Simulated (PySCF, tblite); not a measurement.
**C6H8F2O3: geometry, infrared bands and NMR shifts**

What infrared bands and NMR shifts should C6H8F2O3 (`O=C1CCC[C@@H](OC(F)F)O1`) show?

The runs use tblite 0.8.0 and PySCF 2.14.0, with density-fitted response routines of our own; the level of theory stands in each step. All values are computed, except where a source is named. Atoms are numbered from 0 throughout.

### Step 1. The molecule as given

19 atoms, charge 0, multiplicity 1; geometry from: force field or distance geometry start.

Bonds of the start (Å): O0–C1 1.28, C1–C2 1.46, C2–C3 1.51, C3–C4 1.51, C4–C5 1.50, C5–O6 1.42, O6–C7 1.40, C7–F8 1.38, C7–F9 1.39, C5–O10 1.41, O10–C1 1.38, C2–H11 1.14, C2–H12 1.10, C3–H13 1.10, C3–H14 1.11, C4–H15 1.11, C4–H16 1.11, C5–H17 1.12, C7–H18 1.10.

### Step 2. Relaxing the molecule with GFN2-xTB

The job: settings as JSON, then the geometry in Å.

```
{"job": {"kind": "relax", "xc": "GFN2-xTB", "basis": "xTB"}, "charge": 0, "multiplicity": 1}
O     -1.811000    -2.326000     1.429600
C     -1.392400    -1.256600     0.857900
C     -2.263400    -0.374600     0.077300
C     -1.529400     0.915600    -0.224200
C     -0.178800     0.649900    -0.853200
C      0.666700    -0.283000    -0.030800
O      1.680000     0.471100     0.616300
C      2.957800     0.078300     0.212100
F      3.622200     1.196700    -0.244000
F      3.584300    -0.357500     1.373800
O     -0.056100    -0.927000     0.996900
H     -3.107300    -0.087100     0.781000
H     -2.664500    -0.861400    -0.824900
H     -1.351300     1.407700     0.738500
H     -2.184700     1.578400    -0.819000
H      0.289200     1.650500    -0.966600
H     -0.314500     0.276100    -1.892700
H      1.174300    -1.012700    -0.713200
H      2.869000    -0.729100    -0.522300
```

Launch:

```console
$ OMP_NUM_THREADS=1 python probes_run.py task.json out
```

One launch serves the whole session: the jobs run in the order shown.

The log of the run:

```text
step      E/eV     max force
  0   -1049.78925    5.500
  1   -1050.14520    6.805
  2   -1050.38076    1.489
  3   -1050.44481    0.760
  4   -1050.52101    0.609
  5   -1050.53456    0.360
  6   -1050.55271    0.271
  7   -1050.56348    0.346
  8   -1050.58173    0.374
  9   -1050.59431    0.285
 10   -1050.60512    0.220
 11   -1050.61359    0.225
 12   -1050.62167    0.199
 13   -1050.62850    0.230
 14   -1050.63439    0.254
 15   -1050.64030    0.251
 16   -1050.64655    0.239
 17   -1050.65267    0.239
 18   -1050.65865    0.176
 19   -1050.66490    0.177
 20   -1050.67181    0.198
 21   -1050.67951    0.225
 22   -1050.68792    0.182
 23   -1050.69719    0.253
 24   -1050.70705    0.312
 25   -1050.71620    0.276
 26   -1050.72362    0.201
 27   -1050.72936    0.184
 28   -1050.73369    0.269
 29   -1050.73562    0.295
 30   -1050.74043    0.157
 31   -1050.74394    0.196
 32   -1050.74745    0.178
 33   -1050.75056    0.129
 34   -1050.75297    0.106
 35   -1050.75480    0.109
 36   -1050.75685    0.106
 37   -1050.75964    0.134
 38   -1050.76302    0.134
 39   -1050.76644    0.170
 40   -1050.76964    0.251
 41   -1050.77408    0.192
 42   -1050.78127    0.206
 43   -1050.78968    0.236
 44   -1050.79980    0.286
 45   -1050.81433    0.281
 46   -1050.82781    0.305
 47   -1050.83605    0.336
 48   -1050.83294    0.577
 49   -1050.85248    0.273
 50   -1050.85977    0.207
 51   -1050.87595    0.233
 52   -1050.88493    0.263
 53   -1050.89534    0.584
 54   -1050.90476    0.339
 55   -1050.91473    0.355
 56   -1050.92147    0.220
 57   -1050.92617    0.202
 58   -1050.93335    0.152
 59   -1050.93796    0.280
 60   -1050.94160    0.162
 61   -1050.94406    0.279
 62   -1050.94694    0.129
 63   -1050.95022    0.097
 64   -1050.95178    0.122
 65   -1050.95299    0.088
 66   -1050.95402    0.088
 67   -1050.95547    0.079
 68   -1050.95680    0.079
 69   -1050.95793    0.063
 70   -1050.95877    0.117
 71   -1050.95950    0.085
 72   -1050.96034    0.071
 73   -1050.96133    0.060
 74   -1050.96226    0.078
 75   -1050.96347    0.079
 76   -1050.96452    0.069
 77   -1050.96540    0.078
 78   -1050.96619    0.095
 79   -1050.96722    0.101
 80   -1050.96879    0.100
 81   -1050.97074    0.097
 82   -1050.97241    0.130
 83   -1050.97333    0.129
 84   -1050.97478    0.090
 85   -1050.97582    0.082
 86   -1050.97798    0.067
 87   -1050.97980    0.080
 88   -1050.98174    0.098
 89   -1050.98315    0.094
 90   -1050.98472    0.079
 91   -1050.98566    0.063
 92   -1050.98640    0.065
 93   -1050.98687    0.037
 94   -1050.98714    0.089
 95   -1050.98736    0.033
 96   -1050.98748    0.025
 97   -1050.98762    0.025
 98   -1050.98772    0.027
 99   -1050.98787    0.029
100   -1050.98799    0.032
101   -1050.98811    0.034
102   -1050.98829    0.037
103   -1050.98858    0.047
104   -1050.98901    0.059
105   -1050.98952    0.059
106   -1050.99002    0.055
107   -1050.99052    0.056
108   -1050.99105    0.065
109   -1050.99171    0.065
110   -1050.99220    0.081
111   -1050.99261    0.065
112   -1050.99293    0.032
113   -1050.99308    0.023
114   -1050.99318    0.026
115   -1050.99336    0.030
116   -1050.99357    0.034
117   -1050.99381    0.036
118   -1050.99405    0.031
119   -1050.99429    0.027
120   -1050.99455    0.037
121   -1050.99479    0.043
122   -1050.99506    0.029
123   -1050.99534    0.029
124   -1050.99559    0.026
125   -1050.99572    0.019
126   -1050.99581    0.036
127   -1050.99589    0.026
128   -1050.99604    0.024
129   -1050.99619    0.029
130   -1050.99633    0.027
131   -1050.99646    0.023
132   -1050.99656    0.029
133   -1050.99667    0.027
134   -1050.99678    0.023
135   -1050.99688    0.021
136   -1050.99696    0.024
137   -1050.99703    0.024
138   -1050.99710    0.026
139   -1050.99716    0.027
140   -1050.99723    0.026
141   -1050.99730    0.021
142   -1050.99738    0.023
143   -1050.99746    0.022
144   -1050.99753    0.018
145   -1050.99760    0.017
146   -1050.99766    0.017
147   -1050.99771    0.017
148   -1050.99775    0.013
149   -1050.99777    0.006
```

Step by step: (not every step is listed)

| step | energy from step 0 (eV) | largest force (eV/Å) |
| --- | --- | --- |
| 0 | 0.0000 | 5.5001 |
| 1 | -0.3559 | 6.8046 |
| 2 | -0.5915 | 1.4886 |
| 3 | -0.6556 | 0.7598 |
| 4 | -0.7318 | 0.6086 |
| 5 | -0.7453 | 0.3599 |
| 6 | -0.7635 | 0.2711 |
| 7 | -0.7742 | 0.3464 |
| 8 | -0.7925 | 0.3742 |
| 21 | -0.8903 | 0.2246 |
| 34 | -0.9637 | 0.1057 |
| 47 | -1.0468 | 0.3363 |
| 60 | -1.1524 | 0.1618 |
| 73 | -1.1721 | 0.0604 |
| 86 | -1.1887 | 0.0666 |
| 99 | -1.1986 | 0.0290 |
| 112 | -1.2037 | 0.0323 |
| 125 | -1.2065 | 0.0194 |
| 138 | -1.2079 | 0.0256 |
| 144 | -1.2083 | 0.0185 |
| 145 | -1.2083 | 0.0171 |
| 146 | -1.2084 | 0.0166 |
| 147 | -1.2085 | 0.0175 |
| 148 | -1.2085 | 0.0132 |
| 149 | -1.2085 | 0.0062 |

Distances of close pairs at the start and the end, largest changes first:

| bond | before (Å) | after (Å) | change (Å) |
| --- | --- | --- | --- |
| O0–C1 | 1.283 | 1.196 | -0.087 |
| C7–F9 | 1.390 | 1.336 | -0.054 |
| C2–H11 | 1.136 | 1.091 | -0.045 |
| C1–C2 | 1.465 | 1.510 | +0.045 |
| O6–C7 | 1.397 | 1.357 | -0.040 |
| C4–H15 | 1.110 | 1.088 | -0.022 |
| C4–H16 | 1.113 | 1.091 | -0.022 |
| C1–O10 | 1.383 | 1.362 | -0.021 |

The final coordinates are the input of the step that follows.

### Step 3. Harmonic vibrations with GFN2-xTB

The job: settings as JSON, then the geometry in Å.

```
{"job": {"kind": "ir", "xc": "GFN2-xTB", "basis": "xTB"}, "charge": 0, "multiplicity": 1}
O     -1.182770    -2.359574     1.284863
C     -0.971682    -1.400834     0.602441
C     -1.983328    -0.302320     0.379339
C     -1.389831     1.014135    -0.107766
C     -0.410307     0.721271    -1.237479
C      0.685910    -0.177373    -0.684945
O      1.413248     0.590061     0.262900
C      2.520664    -0.011107     0.766452
F      3.535214     0.012126    -0.137832
F      2.936444     0.700991     1.817138
O      0.210716    -1.348546    -0.072269
H     -2.543004    -0.175604     1.306845
H     -2.681267    -0.696757    -0.367263
H     -0.853811     1.509749     0.702431
H     -2.183748     1.677822    -0.450531
H      0.051343     1.634350    -1.608511
H     -0.906727     0.207977    -2.062312
H      1.369763    -0.525146    -1.474069
H      2.373367    -1.061968     1.073107
```

The log of the run:

```text
mode    cm-1     km/mol
  1      40.9      3.09
  2      52.2      3.18
  3      70.8      5.70
  4     103.8      4.56
  5     153.9      2.25
  6     233.2      1.10
  7     319.1      4.28
  8     393.3      8.10
  9     416.2      0.78
 10     456.3      6.70
 11     494.4      8.36
 12     504.1      7.78
 13     539.6     18.18
 14     573.3     13.11
 15     622.4     14.83
 16     743.0     28.32
 17     788.8      5.51
 18     862.2     24.96
 19     922.2     32.47
 20     958.2     49.10
 21     963.0    174.05
 22     977.3    105.48
 23     992.5    141.19
 24    1055.4    257.10
 25    1080.2    101.14
 26    1092.8    112.45
 27    1119.4    215.56
 28    1124.8     27.18
 29    1146.2    105.68
 30    1163.9    140.14
 31    1201.2    126.14
 32    1218.7      1.93
 33    1270.5     43.49
 34    1280.1     33.29
 35    1309.1      0.45
 36    1310.8      5.10
 37    1314.6     63.09
 38    1323.0      9.48
 39    1339.6      1.25
 40    1435.8      9.83
 41    1450.9      5.93
 42    1482.5      5.93
 43    1789.8    453.89
 44    2882.9     29.97
 45    2886.7     26.91
 46    2945.3      5.88
 47    2992.7      9.30
 48    3002.5     32.02
 49    3007.7      7.71
 50    3015.6     22.68
 51    3027.1     14.23
```

Which atoms move in the most intense modes:

| cm⁻¹ | km/mol | atoms |
| --- | --- | --- |
| 963 | 174.1 | C3 15 %, H14 13 %, O6 12 %, H16 11 % |
| 992 | 141.2 | C7 44 %, F8 24 % |
| 1055 | 257.1 | C1 13 %, H11 10 %, C5 10 % |
| 1093 | 112.5 | C7 41 %, F9 24 % |
| 1119 | 215.6 | C7 24 %, O6 16 %, H11 13 %, H15 11 % |
| 1164 | 140.1 | C7 20 %, O6 19 %, C5 12 % |
| 1201 | 126.1 | H13 18 %, H14 17 %, C1 15 %, H15 10 % |
| 1790 | 453.9 | C1 61 %, O0 38 % |

### Step 4. Chemical shifts: PBE0/pcSseg-1

The job, as its differences from that of step 3:

```diff
@@ -1,2 +1,2 @@
-{"job": {"kind": "ir", "xc": "GFN2-xTB", "basis": "xTB"}, "charge": 0, "multiplicity": 1}
+{"job": {"kind": "nmr", "xc": "PBE0", "basis": "pcSseg-1"}, "charge": 0, "multiplicity": 1}
 O     -1.182770    -2.359574     1.284863
```

Method: GIAO PBE0/pcSseg-1 NMR shielding, non-relativistic, gas phase.

The log of the run:

```text
coarse grid: 16912 points
cycle   1  E = -657.6886128372  dE =  2.071e+00  |g| = 1.242e+00  |ddm| = 3.876e+00
cycle   2  E = -657.1649296402  dE =  5.237e-01  |g| = 2.117e+00  |ddm| = 2.100e+00
cycle   3  E = -657.9375146837  dE = -7.726e-01  |g| = 3.801e-01  |ddm| = 1.571e+00
cycle   4  E = -657.9633865846  dE = -2.587e-02  |g| = 9.164e-02  |ddm| = 2.932e-01
cycle   5  E = -657.9646355340  dE = -1.249e-03  |g| = 2.597e-02  |ddm| = 6.121e-02
cycle   6  E = -657.9647644956  dE = -1.290e-04  |g| = 8.662e-03  |ddm| = 2.291e-02
cycle   7  E = -657.9647770992  dE = -1.260e-05  |g| = 2.442e-03  |ddm| = 6.435e-03
cycle   8  E = -657.9647781118  dE = -1.013e-06  |g| = 5.972e-04  |ddm| = 1.938e-03
final grid: 167056 points
cycle   9  E = -658.0754685982  dE = -4.440e-05  |g| = 1.585e-02  |ddm| = 3.020e-02
cycle  10  E = -658.0754024366  dE =  6.616e-05  |g| = 2.488e-02  |ddm| = 2.519e-02
cycle  11  E = -658.0755124385  dE = -1.100e-04  |g| = 3.159e-03  |ddm| = 1.633e-02
cycle  12  E = -658.0755141986  dE = -1.760e-06  |g| = 4.208e-04  |ddm| = 2.073e-03
cycle  13  E = -658.0755142221  dE = -2.352e-08  |g| = 2.161e-04  |ddm| = 4.301e-04
cycle  14  E = -658.0755142307  dE = -8.550e-09  |g| = 4.534e-05  |ddm| = 1.612e-04
cycle  15  E = -658.0755142310  dE = -3.017e-10  |g| = 1.392e-05  |ddm| = 3.599e-05
converged SCF energy = -658.0755142310

GIAO shielding tensors (ppm)
atom      isotropic    diamagn.    paramagn.     s11        s22        s33       span
  0 O     -150.722     397.851    -548.573   -464.546   -260.852    273.233    737.778
  1 C       15.824     245.066    -229.242    -93.787     63.382     77.876    171.663
  2 C      153.013     252.008     -98.995    140.650    152.203    166.186     25.535
  3 C      168.266     248.377     -80.111    159.831    169.301    175.666     15.835
  4 C      155.991     249.096     -93.106    144.641    154.613    168.718     24.078
  5 C       88.858     244.468    -155.610     68.368     89.260    108.947     40.579
  6 O      166.530     403.660    -237.130    140.175    163.087    196.328     56.153
  7 C       63.928     239.699    -175.771     43.964     70.051     77.769     33.805
  8 F      275.573     470.161    -194.588    199.749    261.958    365.011    165.263
  9 F      282.741     468.926    -186.185    188.540    312.537    347.147    158.607
 10 O       97.331     402.219    -304.888    -87.015    141.255    237.753    324.768
 11 H       28.976      28.942       0.034     24.536     27.554     34.838     10.301
 12 H       29.228      28.651       0.578     25.414     27.735     34.537      9.123
 13 H       29.262      31.139      -1.878     25.109     28.822     33.853      8.745
 14 H       30.086      29.417       0.669     24.813     27.834     37.611     12.798
 15 H       29.739      30.377      -0.638     25.912     27.731     35.574      9.662
 16 H       30.014      30.832      -0.818     26.061     27.928     36.054      9.993
 17 H       25.794      30.666      -4.872     22.747     25.537     29.099      6.352
 18 H       24.782      28.361      -3.578     21.096     25.584     27.667      6.572
```

Wall time 45 s (1 thread of Arm Neoverse V1, shared host); peak memory 1 GiB.

The references, computed at this level on geometries of the same kind, shield at (ppm): 1H TMS 31.72, 13C TMS 186.9, 19F CFCl3 170.9, 17O H2O 336.1. Their shielding less the atom's gives the shift. The references are single molecules in the gas phase, so shifts against H2O, NH3 or PH3 are not on the usual liquid scales.

| atoms | environment | σ (ppm) | δ (ppm) | δ scaled to CDCl3 |
| --- | --- | --- | --- | --- |
| C1 | ester carbonyl carbon | 15.8 | 171.1 | 165.1 |
| C7 | sp3 CH bonded to 2 F and O | 63.9 | 123.0 | 118.1 |
| C5 | sp3 carbon bearing two oxygens | 88.9 | 98.1 | 93.8 |
| C2 | sp3 CH2 α to a carbonyl | 153.0 | 33.9 | 31.2 |
| C4 | sp3 CH2 in a ring | 156.0 | 30.9 | 28.3 |
| C3 | sp3 CH2 in a ring | 168.3 | 18.7 | 16.3 |
| H18 | hydrogen on an sp3 CH bonded to 2 F and O | 24.78 | 6.93 | 6.64 |
| H17 | hydrogen on an sp3 carbon bearing two oxygens | 25.79 | 5.92 | 5.69 |
| H11 | hydrogen on an sp3 CH2 α to a carbonyl | 28.98 | 2.74 | 2.69 |
| H12 | hydrogen on an sp3 CH2 α to a carbonyl | 29.23 | 2.49 | 2.45 |
| H13 | hydrogen on an sp3 CH2 in a ring | 29.26 | 2.46 | 2.42 |
| H15 | hydrogen on an sp3 CH2 in a ring | 29.74 | 1.98 | 1.97 |
| H16 | hydrogen on an sp3 CH2 in a ring | 30.01 | 1.70 | 1.71 |
| H14 | hydrogen on an sp3 CH2 in a ring | 30.09 | 1.63 | 1.64 |
| O0 | ester carbonyl oxygen | -150.7 | 486.8 | – |
| O10 | ester alkoxy oxygen | 97.3 | 238.7 | – |
| O6 | ether oxygen | 166.5 | 169.5 | – |
| F8 | fluorine of a CF2 group | 275.6 | -104.6 | – |
| F9 | fluorine of a CF2 group | 282.7 | -111.8 | – |

The scaled column applies a straight-line fit of computed shieldings to shifts measured in CDCl3, and one for carbons that bear F (root-mean-square error 0.16 ppm for H, 1.9 ppm for C).

The run also stored atomic charges by several schemes (e):

| atoms | Mulliken | IAO | Hirshfeld | ESP fit |
| --- | --- | --- | --- | --- |
| O0 | -0.36 | -0.43 | -0.26 | -0.54 |
| C1 | 0.48 | 0.52 | 0.21 | 0.83 |
| C2 | -0.28 | -0.33 | -0.07 | -0.42 |
| C3 | -0.23 | -0.26 | -0.07 | 0.25 |
| C4 | -0.19 | -0.28 | -0.08 | -0.45 |
| C5 | 0.28 | 0.25 | 0.12 | 0.44 |
| O6 | -0.48 | -0.38 | -0.14 | -0.33 |
| C7 | 0.68 | 0.61 | 0.20 | 0.47 |
| F8 | -0.31 | -0.32 | -0.12 | -0.24 |
| F9 | -0.27 | -0.28 | -0.10 | -0.20 |
| O10 | -0.46 | -0.36 | -0.11 | -0.50 |

Mayer bond orders: O0–C1 2.02, C1–C2 0.99, C2–C3 1.02, C3–C4 1.01, C4–C5 1.04, C5–O6 0.87, O6–C7 1.03, C7–F8 0.96, C7–F9 1.02, C5–O10 0.90, O10–C1 1.00.

Ring of atoms C1, C2, C3, C4, C5, O10: NICS(0) -1.0, NICS(1) -1.7, NICS(1)zz 1.8 ppm.

### Step 5. What came out

```
                                 quantity                                               value
strongest single infrared mode (GFN2-xTB)                               1790 cm⁻¹, 454 km/mol
             zero-point energy (GFN2-xTB)                                       87.8 kcal/mol
   13C shifts against TMS (PBE0/pcSseg-1)            171.1, 123.0, 98.1, 33.9, 30.9, 18.7 ppm
    1H shifts against TMS (PBE0/pcSseg-1)  6.93, 5.92, 2.74, 2.49, 2.46, 1.98, 1.70, 1.63 ppm
   17O shifts against H2O (PBE0/pcSseg-1)                             486.8, 238.7, 169.5 ppm
 19F shifts against CFCl3 (PBE0/pcSseg-1)                                  -104.6, -111.8 ppm
```

**Reading.** The optimisation took 149 steps and gained 1.209 eV; among the bonded pairs, O0–C1 changed most, from 1.283 to 1.196 Å. All 51 modes are real, so the xTB geometry is a minimum. The strongest single mode, at 1790 cm⁻¹, moves mainly C1 and O0. Unscaled tight-binding wavenumbers are off by several per cent, some by more. Its intensities can rank the bands wrongly. C1 (ester carbonyl carbon) lies farthest downfield among carbon, at 171.1 ppm; it is a carbonyl in resonance with an O or N lone pair, the region of acids, esters and amides. H18 (hydrogen on an sp3 CH bonded to 2 F and O) lies farthest downfield among hydrogen, at 6.93 ppm; its carbon carries F and O, which withdraws density. At PBE0/pcSseg-1: The largest span, 738 ppm, is at O0, where the paramagnetic term is -549 ppm.
